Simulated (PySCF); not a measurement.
**C₅H₁₁AsO: a tour of settings**

Which settings matter for C₅H₁₁AsO (`OC[C@@H]1CC[AsH]C1`)?

Computed with PySCF 2.14.0, with density-fitted response routines of our own, on a single molecule in the gas phase. Atoms count from 0, in the outputs and in this text.

## 1. The starting structure

18 atoms, charge 0, multiplicity 1; geometry from: GFN2-xTB.

Bonds of the start (Å): O0–C1 1.41, C1–C2 1.53, C2–C3 1.53, C3–C4 1.52, C4–As5 1.99, As5–C6 2.00, C6–C2 1.53, O0–H7 0.96, C1–H8 1.09, C1–H9 1.10, C2–H10 1.10, C3–H11 1.09, C3–H12 1.09, C4–H13 1.09, C4–H14 1.09, As5–H15 1.52, C6–H16 1.09, C6–H17 1.09.

## 2. Spin-spin couplings: PBE0/cc-pVDZ

The job: settings as JSON, then the geometry in Å.

```
{"job": {"kind": "j", "xc": "PBE0", "basis": "cc-pVDZ"}, "charge": 0, "multiplicity": 1}
O     -2.656950     0.580437     0.229827
C     -1.565128    -0.300887     0.336263
C     -0.411941     0.066395    -0.603706
C      0.707452    -0.972543    -0.547173
C      1.412286    -0.853672     0.798072
As     1.595440     1.092209     1.156195
C      0.174340     1.421272    -0.206299
H     -2.974502     0.572870    -0.680214
H     -1.240366    -0.221785     1.378026
H     -1.886898    -1.336013     0.144273
H     -0.816977     0.111463    -1.624152
H      1.419053    -0.751842    -1.348456
H      0.317267    -1.980743    -0.711393
H      2.382446    -1.354253     0.790077
H      0.814323    -1.314069     1.588415
H      2.729638     1.255445     0.163946
H      0.606287     1.930454    -1.070660
H     -0.614527     2.061580     0.195303
```

Method: PBE0/cc-pVDZ indirect spin-spin coupling, non-relativistic, gas phase.

Launch:

```console
$ OMP_NUM_THREADS=1 python probes_run.py task.json out
```

This one command runs all jobs of the session in turn.

Output:

```text
coarse grid: 65608 points
cycle   1  E = -2507.5493463537  dE =  1.029e-01  |g| = 6.457e-01  |ddm| = 7.513e+00
cycle   2  E = -2507.4860046401  dE =  6.334e-02  |g| = 8.651e-01  |ddm| = 2.230e+00
cycle   3  E = -2507.6368752385  dE = -1.509e-01  |g| = 5.046e-02  |ddm| = 1.234e+00
cycle   4  E = -2507.6373724569  dE = -4.972e-04  |g| = 2.129e-02  |ddm| = 1.172e-01
cycle   5  E = -2507.6374715415  dE = -9.908e-05  |g| = 7.466e-03  |ddm| = 4.577e-02
cycle   6  E = -2507.6374852041  dE = -1.366e-05  |g| = 1.829e-03  |ddm| = 1.296e-02
cycle   7  E = -2507.6374860328  dE = -8.286e-07  |g| = 4.008e-04  |ddm| = 3.648e-03
final grid: 139416 points
cycle   8  E = -2507.6375443280  dE = -7.976e-08  |g| = 5.156e-04  |ddm| = 4.457e-03
cycle   9  E = -2507.6375442692  dE =  5.889e-08  |g| = 7.020e-04  |ddm| = 1.959e-03
cycle  10  E = -2507.6375443961  dE = -1.269e-07  |g| = 4.727e-05  |ddm| = 1.126e-03
cycle  11  E = -2507.6375443966  dE = -5.784e-10  |g| = 8.772e-06  |ddm| = 8.532e-05
converged SCF energy = -2507.6375443966

Indirect spin-spin couplings (Hz)
  i      j    bonds     total        FC       PSO       DSO        SD
  0 O    1 C    1     10.420    11.265    -0.720    -0.125         -
  0 O    2 C    2     -0.575    -1.035     0.477    -0.017         -
  0 O    3 C    3     -0.300    -0.472     0.142     0.030         -
  0 O    6 C    3     -0.493    -0.552     0.086    -0.027         -
  0 O    7 H    1    -68.999   -57.461   -11.091    -0.447         -
  0 O    8 H    2    -11.680   -10.993    -0.704     0.017         -
  0 O    9 H    2     -2.354    -2.002    -0.487     0.135         -
  0 O   10 H    3     -1.819    -1.594    -0.199    -0.026         -
  0 O   12 H    4      0.242     0.171    -0.042     0.113         -
  1 C    2 C    1     49.820    50.298    -0.793     0.315         -
  1 C    3 C    2      0.032     0.081    -0.124     0.076         -
  1 C    4 C    3      1.458     1.436    -0.052     0.074         -
  1 C    6 C    2     -2.150    -2.156    -0.089     0.094         -
  1 C    7 H    2     -1.599    -1.681     0.540    -0.457         -
  1 C    8 H    1    144.079   143.024    -0.198     1.253         -
  1 C    9 H    1    140.702   139.641    -0.081     1.142         -
  1 C   10 H    2     -3.221    -3.241    -0.096     0.115         -
  1 C   11 H    3      7.720     7.766     0.254    -0.300         -
  1 C   12 H    3      2.740     2.556    -0.048     0.232         -
  1 C   14 H    4      0.477     0.191    -0.145     0.431         -
  1 C   15 H    4     -0.529    -0.214     0.136    -0.452         -
  1 C   16 H    3      6.416     6.474     0.219    -0.277         -
  1 C   17 H    3      4.316     4.134    -0.179     0.362         -
  2 C    3 C    1     48.966    49.237    -0.584     0.313         -
  2 C    4 C    2     -0.535    -0.408    -0.231     0.104         -
  2 C    6 C    1     47.057    47.422    -0.713     0.348         -
  2 C    7 H    3      0.740     0.500     0.070     0.171         -
  2 C    8 H    2     -1.106    -1.234    -0.062     0.190         -
  2 C    9 H    2      2.268     2.255    -0.099     0.112         -
  2 C   10 H    1    138.186   136.407     0.441     1.338         -
  2 C   11 H    2     -2.458    -2.571    -0.062     0.175         -
  2 C   12 H    2     -0.083    -0.219     0.044     0.091         -
  2 C   13 H    3      6.732     6.824     0.219    -0.312         -
  2 C   14 H    3      0.434     0.344    -0.052     0.142         -
  2 C   15 H    3      0.047     0.198     0.028    -0.179         -
  2 C   16 H    2     -1.531    -1.654    -0.046     0.169         -
  2 C   17 H    2     -1.760    -2.004     0.032     0.212         -
  3 C    4 C    1     45.379    45.637    -0.568     0.310         -
  3 C    6 C    2      0.856     0.960    -0.198     0.094         -
  3 C    7 H    4     -0.414    -0.361     0.126    -0.179         -
  3 C    8 H    3      0.629     0.524    -0.047     0.152         -
  3 C    9 H    3      1.574     1.441    -0.102     0.236         -
  3 C   10 H    2     -1.401    -1.494     0.006     0.087         -
  3 C   11 H    1    139.498   137.784     0.565     1.148         -
  3 C   12 H    1    135.870   134.209     0.577     1.085         -
  3 C   13 H    2     -1.600    -1.754     0.102     0.052         -
  3 C   14 H    2     -1.573    -1.707     0.028     0.106         -
  3 C   15 H    3      0.483     0.440    -0.076     0.119         -
  3 C   16 H    3      0.221     0.171     0.009     0.041         -
  3 C   17 H    3      5.435     5.520     0.239    -0.325         -
  4 C    6 C    2      1.317     1.256     0.021     0.041         -
  4 C    8 H    4      0.348     0.059    -0.213     0.502         -
  4 C   10 H    3      7.219     7.284     0.240    -0.304         -
  4 C   11 H    2     -2.865    -3.065     0.038     0.161         -
  4 C   12 H    2     -1.044    -1.279     0.166     0.069         -
  4 C   13 H    1    141.943   140.025     0.672     1.246         -
  4 C   14 H    1    139.217   137.228     0.677     1.311         -
  4 C   15 H    2     -2.714    -2.683    -0.035     0.004         -
  4 C   16 H    3      0.443     0.536     0.176    -0.268         -
  4 C   17 H    3      1.786     1.966     0.173    -0.353         -
  6 C    8 H    3      3.586     3.300    -0.068     0.354         -
  6 C    9 H    3      5.357     5.390     0.261    -0.294         -
  6 C   10 H    2     -0.355    -0.592     0.077     0.160         -
  6 C   11 H    3      1.331     1.153    -0.063     0.241         -
  6 C   12 H    3      7.916     7.982     0.253    -0.318         -
  6 C   13 H    3      2.828     3.046     0.205    -0.423         -
  6 C   14 H    3     -0.331    -0.287     0.117    -0.161         -
  6 C   15 H    2     -2.679    -2.648    -0.034     0.003         -
  6 C   16 H    1    140.832   138.836     0.678     1.318         -
  6 C   17 H    1    143.658   141.808     0.499     1.351         -
  7 H    8 H    3     10.414    11.546     3.085    -4.218         -
  7 H    9 H    3      0.530     0.673     0.691    -0.834         -
  7 H   10 H    4      0.738    -0.076    -1.451     2.264         -
  7 H   11 H    5     -0.191    -0.034     0.625    -0.781         -
  7 H   13 H    6     -0.284     0.130     0.871    -1.285         -
  7 H   15 H    6     -0.660     0.043     0.611    -1.314         -
  7 H   17 H    5      0.265     0.058     0.046     0.161         -
  8 H    9 H    2     -9.312    -9.219     1.318    -1.411         -
  8 H   10 H    3      7.563     8.239     1.658    -2.334         -
  8 H   11 H    4     -0.906    -0.560     1.128    -1.475         -
  8 H   14 H    5      1.338    -0.105    -1.909     3.352         -
  8 H   15 H    5     -1.999     0.053     0.415    -2.468         -
  8 H   16 H    4     -0.577    -0.205     1.094    -1.465         -
  8 H   17 H    4      0.493    -0.320    -0.608     1.421         -
  9 H   10 H    3      1.802     1.637     0.229    -0.065         -
  9 H   11 H    4     -0.529    -0.321     0.893    -1.101         -
  9 H   12 H    4      0.501    -0.269    -1.272     2.042         -
  9 H   14 H    5      0.669     0.075    -0.506     1.100         -
  9 H   15 H    5     -0.885     0.042     0.732    -1.659         -
  9 H   16 H    4      1.204     1.586     1.222    -1.604         -
  9 H   17 H    4     -0.153     0.164     1.134    -1.451         -
 10 H   11 H    3      4.272     3.829    -0.132     0.575         -
 10 H   12 H    3      0.830     0.669     0.250    -0.090         -
 10 H   13 H    4     -0.356     0.056     1.164    -1.576         -
 10 H   14 H    4     -0.808    -0.452     1.109    -1.465         -
 10 H   15 H    4     -0.739    -0.436     0.517    -0.819         -
 10 H   16 H    3      5.054     4.371    -0.271     0.955         -
 10 H   17 H    3      0.676     0.533     0.579    -0.436         -
 11 H   12 H    2    -11.287   -11.275     1.593    -1.604         -
 11 H   13 H    3      4.926     4.295     0.044     0.588         -
 11 H   14 H    3      9.304     9.842     1.694    -2.232         -
 11 H   15 H    4      1.120    -0.218    -0.780     2.118         -
 11 H   16 H    4      0.501    -0.195    -0.562     1.259         -
 11 H   17 H    4     -0.673    -0.251     1.111    -1.533         -
 12 H   13 H    3      0.906     0.741     0.566    -0.401         -
 12 H   14 H    3      4.119     3.599     0.022     0.499         -
 12 H   15 H    4     -0.821    -0.387     0.821    -1.255         -
 12 H   16 H    4     -0.767    -0.428     1.074    -1.413         -
 12 H   17 H    4      0.355     0.801     1.243    -1.690         -
 13 H   14 H    2    -11.383   -11.981     1.778    -1.181         -
 13 H   15 H    3      5.024     4.151    -0.224     1.097         -
 13 H   16 H    4     -0.711     0.017     0.722    -1.451         -
 13 H   17 H    4     -1.570    -0.395     1.083    -2.258         -
 14 H   15 H    3      6.991     9.151     0.968    -3.129         -
 14 H   16 H    4     -1.144    -0.223     1.092    -2.014         -
 14 H   17 H    4     -0.627    -0.174     0.516    -0.970         -
 15 H   16 H    3      9.629     8.224    -0.567     1.972         -
 15 H   17 H    3      3.240     4.955     0.772    -2.488         -
 16 H   17 H    2    -11.291   -11.922     1.646    -1.014         -
```

It took 51 s on 1 thread of Intel Xeon at 2.70GHz, shared host; peak memory 0.89 GiB.

This basis has no tight s functions, so the Fermi-contact terms are rough.

A choice of the couplings up to four bonds, sorted by the number of bonds; isotopes 13C, 1H, 17O:

| pair | bonds | J (Hz) | Fermi contact (Hz) | dihedral (°) |
| --- | --- | --- | --- | --- |
| C1–H8 | 1 | 144.1 | 143.0 | – |
| C6–H17 | 1 | 143.7 | 141.8 | – |
| C4–H13 | 1 | 141.9 | 140.0 | – |
| C6–H16 | 1 | 140.8 | 138.8 | – |
| C1–H9 | 1 | 140.7 | 139.6 | – |
| C3–H11 | 1 | 139.5 | 137.8 | – |
| C4–H14 | 1 | 139.2 | 137.2 | – |
| C2–H10 | 1 | 138.2 | 136.4 | – |
| C3–H12 | 1 | 135.9 | 134.2 | – |
| O0–H8 | 2 | -11.7 | -11.0 | – |
| H13–H14 | 2 | -11.4 | -12.0 | – |
| H16–H17 | 2 | -11.3 | -11.9 | – |
| H11–H12 | 2 | -11.3 | -11.3 | – |
| H8–H9 | 2 | -9.3 | -9.2 | – |
| C1–H10 | 2 | -3.2 | -3.2 | – |
| C4–H11 | 2 | -2.9 | -3.1 | – |
| C4–H15 | 2 | -2.7 | -2.7 | – |
| C6–H15 | 2 | -2.7 | -2.6 | – |
| H7–H8 | 3 | 10.4 | 11.5 | 178 |
| H15–H16 | 3 | 9.6 | 8.2 | -19 |
| H11–H14 | 3 | 9.3 | 9.8 | -165 |
| C6–H12 | 3 | 7.9 | 8.0 | 173 |
| C1–H11 | 3 | 7.7 | 7.8 | 171 |
| H8–H10 | 3 | 7.6 | 8.2 | -172 |
| C4–H10 | 3 | 7.2 | 7.3 | 170 |
| H14–H15 | 3 | 7.0 | 9.2 | 165 |
| C2–H13 | 3 | 6.7 | 6.8 | -164 |
| H13–H17 | 4 | -1.6 | -0.4 | – |
| H9–H16 | 4 | 1.2 | 1.6 | – |
| H14–H16 | 4 | -1.1 | -0.2 | – |
| H11–H15 | 4 | 1.1 | -0.2 | – |

The spin-dipole term was not solved, so all couplings lack that part.

The response was solved for the nuclei of C, H alone, so couplings that need other nuclei can be missing.

Quadrupole couplings from the field gradients of the same density:

| atom | isotope | eQq/h (MHz) | η |
| --- | --- | --- | --- |
| As5 | 75As | -166.0 | 0.10 |
| O0 | 17O | 11.1 | 0.92 |

## 3. Shielding tensors: CAM-B3LYP/pcSseg-1

Settings changed since step 2:

```diff
@@ -1,2 +1,2 @@
-{"job": {"kind": "j", "xc": "PBE0", "basis": "cc-pVDZ"}, "charge": 0, "multiplicity": 1}
+{"job": {"kind": "nmr", "xc": "CAM-B3LYP", "basis": "pcSseg-1", "pop": false}, "charge": 0, "multiplicity": 1}
 O     -2.656950     0.580437     0.229827
```

With the program's defaults for keys left out, this is: GIAO CAM-B3LYP/pcSseg-1 NMR shielding, non-relativistic, gas phase.

Output:

```text
coarse grid: 65608 points
cycle   1  E = -2507.8660503398  dE =  1.337e-01  |g| = 9.386e-01  |ddm| = 3.788e+00
cycle   2  E = -2507.8520786869  dE =  1.397e-02  |g| = 8.894e-01  |ddm| = 1.074e+00
cycle   3  E = -2507.9582019100  dE = -1.061e-01  |g| = 1.311e-01  |ddm| = 6.764e-01
cycle   4  E = -2507.9609116197  dE = -2.710e-03  |g| = 3.615e-02  |ddm| = 9.301e-02
cycle   5  E = -2507.9610623048  dE = -1.507e-04  |g| = 7.988e-03  |ddm| = 3.071e-02
cycle   6  E = -2507.9610747663  dE = -1.246e-05  |g| = 2.312e-03  |ddm| = 9.725e-03
cycle   7  E = -2507.9610762025  dE = -1.436e-06  |g| = 5.393e-04  |ddm| = 3.035e-03
final grid: 139416 points
cycle   8  E = -2507.9610827238  dE = -6.099e-08  |g| = 5.285e-04  |ddm| = 1.859e-03
cycle   9  E = -2507.9610827138  dE =  9.990e-09  |g| = 5.625e-04  |ddm| = 9.060e-04
cycle  10  E = -2507.9610827859  dE = -7.212e-08  |g| = 3.578e-05  |ddm| = 4.440e-04
cycle  11  E = -2507.9610827862  dE = -2.283e-10  |g| = 1.131e-05  |ddm| = 4.918e-05
converged SCF energy = -2507.9610827862

GIAO shielding tensors (ppm)
atom      isotropic    diamagn.    paramagn.     s11        s22        s33       span
  0 O      297.722     387.256     -89.534    253.287    289.079    350.799     97.511
  1 C      113.071     244.404    -131.333     81.206    112.353    145.654     64.448
  2 C      132.692     246.993    -114.301    112.898    126.358    158.818     45.920
  3 C      145.513     246.659    -101.146    120.235    152.671    163.634     43.399
  4 C      160.580     247.900     -87.320    133.886    167.953    179.903     46.017
  5 As    1471.902    2872.837   -1400.935   1213.307   1566.213   1636.184    422.877
  6 C      162.298     247.408     -85.110    129.431    166.549    190.914     61.483
  7 H       31.921      31.636       0.285     23.401     29.041     43.321     19.919
  8 H       28.661      30.507      -1.846     22.920     30.238     32.826      9.907
  9 H       28.101      30.592      -2.491     21.912     29.943     32.447     10.535
 10 H       29.787      33.013      -3.225     26.252     26.985     36.126      9.874
 11 H       30.180      31.693      -1.513     25.388     27.533     37.620     12.231
 12 H       29.788      31.020      -1.233     24.663     27.470     37.230     12.567
 13 H       29.909      29.351       0.558     24.306     27.025     38.397     14.091
 14 H       30.556      30.529       0.027     25.678     27.893     38.097     12.419
 15 H       28.410      29.868      -1.458     22.030     23.646     39.554     17.524
 16 H       29.914      30.847      -0.933     23.481     27.635     38.626     15.145
 17 H       29.335      30.098      -0.762     23.293     28.724     35.989     12.696
```

It took 70 s on 1 thread of Intel Xeon at 2.70GHz, shared host; peak memory 1.1 GiB.

Shifts follow as δ = σ(reference) − σ, with reference shieldings (ppm) from runs at the same level and on the same kind of geometry: 1H TMS 31.78, 13C TMS 185.1, 17O H2O 340.2. The references are single molecules in the gas phase, so shifts against H2O, NH3, PH3, H3PO4 or CFCl3 are not on the usual liquid scales and can be off by tens of ppm.

| atoms | environment | σ (ppm) | δ (ppm) |
| --- | --- | --- | --- |
| C1 | sp3 CH2 bonded to O | 113.1 | 72.0 |
| C2 | sp3 CH in a ring | 132.7 | 52.4 |
| C3 | sp3 CH2 in a ring | 145.5 | 39.6 |
| C4 | sp3 CH2 bonded to As | 160.6 | 24.5 |
| C6 | sp3 CH2 bonded to As | 162.3 | 22.8 |
| H9 | hydrogen on an sp3 CH2 bonded to O | 28.10 | 3.68 |
| H15 | hydrogen on an arsenic bonded to 2 C, in a 5-membered ring | 28.41 | 3.37 |
| H8 | hydrogen on an sp3 CH2 bonded to O | 28.66 | 3.12 |
| H17 | hydrogen on an sp3 CH2 bonded to As | 29.34 | 2.44 |
| H10 | hydrogen on an sp3 CH in a ring | 29.79 | 1.99 |
| H12 | hydrogen on an sp3 CH2 in a ring | 29.79 | 1.99 |
| H13 | hydrogen on an sp3 CH2 bonded to As | 29.91 | 1.87 |
| H16 | hydrogen on an sp3 CH2 bonded to As | 29.91 | 1.86 |
| H11 | hydrogen on an sp3 CH2 in a ring | 30.18 | 1.60 |
| H14 | hydrogen on an sp3 CH2 bonded to As | 30.56 | 1.22 |
| H7 | hydrogen on an alcohol oxygen | 31.92 | -0.14 |
| O0 | alcohol oxygen | 297.7 | 42.4 |
| As5 | arsenic bonded to 2 C, H, in a 5-membered ring | 1472 | – |

Ring of atoms C2, C3, C4, As5, C6: NICS(0) -6.8, NICS(1) -4.4, NICS(1)zz -5.0 ppm (means of both faces).

Orbitals, density, ELF and potential are computed afterwards from the orbital file.

Frontier orbitals at CAM-B3LYP/pcSseg-1, with the share of their density that lies nearest to each atom:

| orbital | energy (eV) | lies on |
| --- | --- | --- |
| HOMO | -8.17 | As5 62 %; H15 10 %; C4, C6 about 7 % each |
| LUMO | 1.50 | As5 24 %; H15 22 %; 4 H atoms about 8 % each |

ELF in a plane through or near 6 of the atoms.

Values, 10 rows by 14 columns:
```
0.00 0.00 0.00 0.00 0.00 0.00 0.00 0.00 0.00 0.00 0.00 0.00 0.00 0.00
0.00 0.00 0.00 0.00 0.00 0.00 0.00 0.01 0.00 0.00 0.00 0.00 0.00 0.00
0.00 0.00 0.03 0.60 0.52 0.07 0.11 0.23 0.87 0.22 0.00 0.00 0.00 0.00
0.00 0.00 0.45 0.98 0.98 0.34 0.82 0.51 0.99 0.05 0.18 0.01 0.00 0.00
0.00 0.00 0.05 0.43 0.57 0.22 0.67 0.58 0.11 0.40 0.81 0.19 0.01 0.00
0.00 0.00 0.01 0.27 0.64 0.66 0.14 0.21 0.67 0.73 0.71 0.49 0.04 0.00
0.00 0.00 0.41 0.99 0.98 0.45 0.29 0.02 0.60 0.90 0.07 0.12 0.00 0.00
0.00 0.00 0.01 0.33 0.19 0.17 0.04 0.00 0.78 0.99 0.26 0.00 0.00 0.00
0.00 0.00 0.00 0.00 0.00 0.00 0.00 0.00 0.00 0.02 0.00 0.00 0.00 0.00
0.00 0.00 0.00 0.00 0.00 0.00 0.00 0.00 0.00 0.00 0.00 0.00 0.00 0.00
```
The map spans 11.4 Å across and 9.5 Å up, centred on the molecule. Atoms in the plane (x, y in Å): O0 (2.7, 0.1), C1 (1.5, -0.6), C4 (-1.6, -0.7), H13 (-2.6, -1.1), H15 (-2.5, 1.6), H17 (0.9, 1.9).

log10 of the density (e/Å³) in the same plane.

Values, 10 rows by 14 columns:
```
-4.0 -4.0 -4.0 -4.0 -4.0 -4.0 -4.0 -4.0 -4.0 -4.0 -4.0 -4.0 -4.0 -4.0
-4.0 -4.0 -3.9 -3.2 -2.9 -2.9 -2.7 -2.6 -2.8 -3.5 -4.0 -4.0 -4.0 -4.0
-4.0 -3.9 -2.6 -1.8 -1.3 -1.5 -1.3 -1.0 -1.1 -2.0 -3.3 -4.0 -4.0 -4.0
-4.0 -3.4 -2.0 -0.8  0.0 -0.3 -0.1  0.3  0.0 -1.4 -1.6 -2.4 -3.5 -4.0
-4.0 -3.6 -2.2 -1.2 -0.4 -0.1 -0.3 -0.1 -0.7 -0.6  0.0 -1.0 -2.4 -4.0
-4.0 -3.9 -2.4 -1.3 -0.3  0.1 -0.7 -0.6  0.1  0.2  0.7 -0.6 -2.1 -4.0
-4.0 -3.8 -2.1 -0.7  0.1  0.1 -0.6 -1.3 -0.2  0.0 -1.1 -1.8 -3.1 -4.0
-4.0 -4.0 -2.9 -2.0 -1.5 -1.3 -1.6 -2.1 -1.3 -1.0 -2.0 -3.3 -4.0 -4.0
-4.0 -4.0 -4.0 -3.6 -3.1 -2.9 -3.1 -3.2 -2.9 -2.8 -3.3 -4.0 -4.0 -4.0
-4.0 -4.0 -4.0 -4.0 -4.0 -4.0 -4.0 -4.0 -4.0 -4.0 -4.0 -4.0 -4.0 -4.0
```
The map spans 11.4 Å across and 9.5 Å up, centred on the molecule. Atoms in the plane (x, y in Å): O0 (2.7, 0.1), C1 (1.5, -0.6), C4 (-1.6, -0.7), H13 (-2.6, -1.1), H15 (-2.5, 1.6), H17 (0.9, 1.9).

On the surface of density 0.002 e/bohr³ the electrostatic potential runs from -1.58 V near O0 to 1.99 V near H7.

(Part 1 of 2 ends here.)
